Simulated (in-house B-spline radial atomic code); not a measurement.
# Rg⁴⁺: binding energies from hole states

Aim: binding energies of the shells of Rg⁴⁺, from runs with electrons taken out, set against the orbital energies of the parent.

The numbers are computed with in-house B-spline radial atomic code version 1 (Dirac-Hartree-Fock, average of configuration, Fermi nucleus, basis-set limit), except any that are marked as measured or tabulated.

### Step 1. The atom as given

* element: roentgenium (Z = 111)
* charge: +4
* electrons: 107
* configuration: [Rn] 5f14 6d5 7s2
* Hamiltonian: Dirac-Coulomb
* nucleus: Fermi, rms radius 6.052 fm

Outer shells as boxes (Hund's rule):

[Rn] 5f14 6d5 7s2
```
[Rn] core
5f [↑↓][↑↓][↑↓][↑↓][↑↓][↑↓][↑↓]
6d [↑ ][↑ ][↑ ][↑ ][↑ ]
7s [↑↓]
```

The boxes draw the filling by Hund's rule, which heavy ions in jj coupling don't follow; these runs average over all states of the configuration.

The configuration is taken from the isoelectronic series, and need not be the lowest at this charge.

The run's settings:

```ini
Z = 111
electrons = 107.0
configuration = [Rn] 5f14 6d5 7s2
hamiltonian = dirac
method = hf
spin_polarised = False
nucleus = fermi
rms_radius = 6.0522139476378785
mass_number = 282
atomic_mass = 282.169343
speed_of_light = 137.035999084
```

From the earlier run of the reference: total energy -46166.681986 hartree. Levels, eight at most:

| orbital | occupation | energy (eV) | <r> (bohr) |
| --- | --- | --- | --- |
| 6s1/2 | 2 | -197.50 | 0.9558 |
| 6p1/2 | 2 | -155.24 | 1.019 |
| 5f5/2 | 6 | -134.38 | 0.7180 |
| 5f7/2 | 8 | -128.33 | 0.7348 |
| 6p3/2 | 4 | -110.97 | 1.235 |
| 6d3/2 | 2 | -61.935 | 1.518 |
| 6d5/2 | 3 | -58.504 | 1.597 |
| 7s1/2 | 2 | -52.383 | 2.119 |

### Step 2. The 4f5/2 hole

In configurations, a minus sign after the shell means j = l − 1/2 and a plus sign j = l + 1/2; the count of electrons follows.

Changes to the settings of step 1:

```diff
@@ -1,4 +1,4 @@
 Z = 111
-electrons = 107.0
-configuration = [Rn] 5f14 6d5 7s2
+electrons = 106.0
+configuration = 1s2 2s2 2p6 3s2 3p6 3d10 4s2 4p6 4d10 4f-5 4f+8 5s2 5p6 5d10 5f14 6s2 6p6 6d5 7s2
 hamiltonian = dirac
```

Results of the run (chosen fields of its result record, rounded):

```text
{
  "status": "converged",
  "scf [iteration, energy, orbital gradient]": [
    [1, -46113.8881541, 3.84],
    [2, -46126.2885693, 0.315],
    [3, -46128.0991626, 0.118],
    [4, -46128.2111823, 0.0517],
    [5, -46128.2254797, 0.00985],
    [6, -46128.2265585, 0.00206],
    [7, -46128.2266207, 0.000711],
    [8, -46128.2266298, 6.61e-05],
    [9, -46128.2266298, 2.81e-06],
    [10, -46128.2266298, 2.95e-07]
  ],
  "energy [hartree]": {"total": -46128.2266298, "kinetic": 65111.8567665, "nuclear": -126742.217453, "coulomb": 16157.8555011, "exact_exchange": -655.721444753},
  "breit [hartree]": {"gaunt": 85.56025, "retardation": -8.686655, "frequency_dependence": -2.453305},
  "qed [hartree]": {"uehling": -28.97134, "wichmann_kroll": 1.821373},
  "recoil [hartree]": 0.0438764,
  "orbitals [hartree, bohr; first row names the columns]": [
    ["name", "occ", "eps", "<r>"],
    ["1s1/2", 2.0, -6904.5403, 0.0099944],
    ["2s1/2", 2.0, -1408.2167, 0.040984],
    ["2p1/2", 2.0, -1369.1393, 0.031928],
    ["2p3/2", 4.0, -990.46762, 0.045103],
    ["3s1/2", 2.0, -383.22971, 0.10846],
    ["3p1/2", 2.0, -364.56102, 0.10043],
    ["3p3/2", 4.0, -272.60533, 0.12381],
    ["3d3/2", 4.0, -243.83393, 0.10569],
    ["3d5/2", 6.0, -228.12858, 0.11212],
    ["4s1/2", 2.0, -113.44102, 0.23251],
    ["4p1/2", 2.0, -104.31925, 0.22818],
    ["4p3/2", 4.0, -77.898802, 0.26983],
    ["4d3/2", 4.0, -63.725902, 0.26144],
    ["4d5/2", 6.0, -59.526468, 0.27258],
    ["4f5/2", 5.0, -41.162388, 0.25337],
    ["4f7/2", 8.0, -39.961942, 0.2568],
    ["5s1/2", 2.0, -32.007128, 0.46203],
    ["5p1/2", 2.0, -27.89888, 0.47027],
    ["5p3/2", 4.0, -20.366061, 0.55088],
    ["5d3/2", 4.0, -14.30036, 0.58352],
    ["5d5/2", 6.0, -13.202768, 0.60783],
    ["5f5/2", 6.0, -5.9102554, 0.69776],
    ["5f7/2", 8.0, -5.6936267, 0.71354],
    ["6s1/2", 2.0, -8.0637362, 0.94116],
    ["6p1/2", 2.0, -6.4758985, 1.0004],
    ["6p3/2", 4.0, -4.7667912, 1.2039],
    ["6d3/2", 2.0, -2.8821142, 1.4472],
    ["6d5/2", 3.0, -2.7380184, 1.518],
    ["7s1/2", 2.0, -2.4022041, 2.0166]
  ],
  "sum_r [bohr^k]": {"-1": 1142.632, "1": 50.48218, "2": 49.31536},
  "energy_minus_base [hartree]": 38.4553564
}
```

Run time: 1.8 s. Hardware: 1 thread, shared host.

energy_minus_base is the energy less that of the reference run.

### Step 3. The 4f7/2 hole

The run's settings:

```ini
Z = 111
electrons = 106.0
configuration = 1s2 2s2 2p6 3s2 3p6 3d10 4s2 4p6 4d10 4f-6 4f+7 5s2 5p6 5d10 5f14 6s2 6p6 6d5 7s2
hamiltonian = dirac
method = hf
spin_polarised = False
nucleus = fermi
rms_radius = 6.0522139476378785
mass_number = 282
atomic_mass = 282.169343
speed_of_light = 137.035999084
```

Results of the run:

```text
{
  "status": "converged",
  "scf [iteration, energy, orbital gradient]": [
    [1, -46115.0951947, 3.84],
    [2, -46127.5337931, 0.314],
    [3, -46129.3312529, 0.119],
    [4, -46129.4435125, 0.0517],
    [5, -46129.4579061, 0.00994],
    [6, -46129.4589903, 0.00203],
    [7, -46129.4590506, 0.0007],
    [8, -46129.4590598, 6.57e-05],
    [9, -46129.4590599, 2.79e-06],
    [10, -46129.4590599, 2.96e-07]
  ],
  "energy [hartree]": {"total": -46129.4590599, "kinetic": 65115.3349354, "nuclear": -126749.139374, "coulomb": 16160.150545, "exact_exchange": -655.805166411},
  "breit [hartree]": {"gaunt": 85.58707, "retardation": -8.686682, "frequency_dependence": -2.452557},
  "qed [hartree]": {"uehling": -28.97115, "wichmann_kroll": 1.821361},
  "recoil [hartree]": 0.04387253,
  "orbitals [hartree, bohr; first row names the columns]": [
    ["name", "occ", "eps", "<r>"],
    ["1s1/2", 2.0, -6904.476, 0.0099944],
    ["2s1/2", 2.0, -1408.1494, 0.040984],
    ["2p1/2", 2.0, -1369.0741, 0.031928],
    ["2p3/2", 4.0, -990.39797, 0.045103],
    ["3s1/2", 2.0, -383.17324, 0.10846],
    ["3p1/2", 2.0, -364.55533, 0.10044],
    ["3p3/2", 4.0, -272.51568, 0.12381],
    ["3d3/2", 4.0, -243.89251, 0.10574],
    ["3d5/2", 6.0, -227.98991, 0.11209],
    ["4s1/2", 2.0, -113.4195, 0.23253],
    ["4p1/2", 2.0, -104.39772, 0.2282],
    ["4p3/2", 4.0, -77.843343, 0.26988],
    ["4d3/2", 4.0, -63.879116, 0.26136],
    ["4d5/2", 6.0, -59.403932, 0.27271],
    ["4f5/2", 6.0, -41.21086, 0.25166],
    ["4f7/2", 7.0, -39.893222, 0.25865],
    ["5s1/2", 2.0, -32.004348, 0.46207],
    ["5p1/2", 2.0, -27.911219, 0.47021],
    ["5p3/2", 4.0, -20.360156, 0.55098],
    ["5d3/2", 4.0, -14.313341, 0.58333],
    ["5d5/2", 6.0, -13.192961, 0.60807],
    ["5f5/2", 6.0, -5.9294646, 0.69811],
    ["5f7/2", 8.0, -5.6797585, 0.71305],
    ["6s1/2", 2.0, -8.063757, 0.94118],
    ["6p1/2", 2.0, -6.4774723, 1.0002],
    ["6p3/2", 4.0, -4.766229, 1.204],
    ["6d3/2", 2.0, -2.8834121, 1.4468],
    ["6d5/2", 3.0, -2.7371242, 1.5184],
    ["7s1/2", 2.0, -2.4022137, 2.0166]
  ],
  "sum_r [bohr^k]": {"-1": 1142.694, "1": 50.48219, "2": 49.32051},
  "energy_minus_base [hartree]": 37.2229264
}
```

It took 1.8 s on 1 thread, shared host.

### Step 4. The 5s hole

The run's settings:

```ini
Z = 111
electrons = 106.0
configuration = 1s2 2s2 2p6 3s2 3p6 3d10 4s2 4p6 4d10 4f14 5s1 5p6 5d10 5f14 6s2 6p6 6d5 7s2
hamiltonian = dirac
method = hf
spin_polarised = False
nucleus = fermi
rms_radius = 6.0522139476378785
mass_number = 282
atomic_mass = 282.169343
speed_of_light = 137.035999084
```

Results of the run:

```text
{
  "status": "converged",
  "scf [iteration, energy, orbital gradient]": [
    [1, -46121.9528144, 3.82],
    [2, -46134.7801703, 0.304],
    [3, -46136.2223384, 0.125],
    [4, -46136.3360442, 0.0525],
    [5, -46136.3514544, 0.0112],
    [6, -46136.3526417, 0.00233],
    [7, -46136.3526794, 0.000893],
    [8, -46136.3526894, 7.98e-05],
    [9, -46136.3526895, 3.25e-06],
    [10, -46136.3526895, 3.09e-07]
  ],
  "energy [hartree]": {"total": -46136.3526895, "kinetic": 65084.397847, "nuclear": -126770.851072, "coulomb": 16206.9270788, "exact_exchange": -656.826543716},
  "breit [hartree]": {"gaunt": 85.5025, "retardation": -8.675007, "frequency_dependence": -2.453199},
  "qed [hartree]": {"uehling": -28.92625, "wichmann_kroll": 1.818799},
  "recoil [hartree]": 0.04383786,
  "orbitals [hartree, bohr; first row names the columns]": [
    ["name", "occ", "eps", "<r>"],
    ["1s1/2", 2.0, -6903.9281, 0.0099943],
    ["2s1/2", 2.0, -1407.3512, 0.040982],
    ["2p1/2", 2.0, -1368.3535, 0.031925],
    ["2p3/2", 4.0, -989.59947, 0.045099],
    ["3s1/2", 2.0, -382.18833, 0.10848],
    ["3p1/2", 2.0, -363.59164, 0.10044],
    ["3p3/2", 4.0, -271.59082, 0.12383],
    ["3d3/2", 4.0, -242.91961, 0.10574],
    ["3d5/2", 6.0, -227.09729, 0.11214],
    ["4s1/2", 2.0, -112.68738, 0.23314],
    ["4p1/2", 2.0, -103.67051, 0.22863],
    ["4p3/2", 4.0, -77.305402, 0.27042],
    ["4d3/2", 4.0, -63.26818, 0.26219],
    ["4d5/2", 6.0, -58.941535, 0.27351],
    ["4f5/2", 6.0, -40.528431, 0.25303],
    ["4f7/2", 8.0, -39.27617, 0.2583],
    ["5s1/2", 1.0, -31.896827, 0.46551],
    ["5p1/2", 2.0, -27.587926, 0.4723],
    ["5p3/2", 4.0, -20.150128, 0.55397],
    ["5d3/2", 4.0, -14.202112, 0.58652],
    ["5d5/2", 6.0, -13.106653, 0.61115],
    ["5f5/2", 6.0, -5.8813987, 0.70324],
    ["5f7/2", 8.0, -5.648658, 0.71881],
    ["6s1/2", 2.0, -8.0331972, 0.94253],
    ["6p1/2", 2.0, -6.4662439, 1.0023],
    ["6p3/2", 4.0, -4.7542726, 1.2067],
    ["6d3/2", 2.0, -2.8780466, 1.4501],
    ["6d5/2", 3.0, -2.7328704, 1.5216],
    ["7s1/2", 2.0, -2.3970116, 2.0207]
  ],
  "sum_r [bohr^k]": {"-1": 1142.889, "1": 50.46626, "2": 49.48521},
  "energy_minus_base [hartree]": 30.3292968
}
```

Wall time 1.8 s (1 thread, shared host).

(Continued in part 2 of 2.)
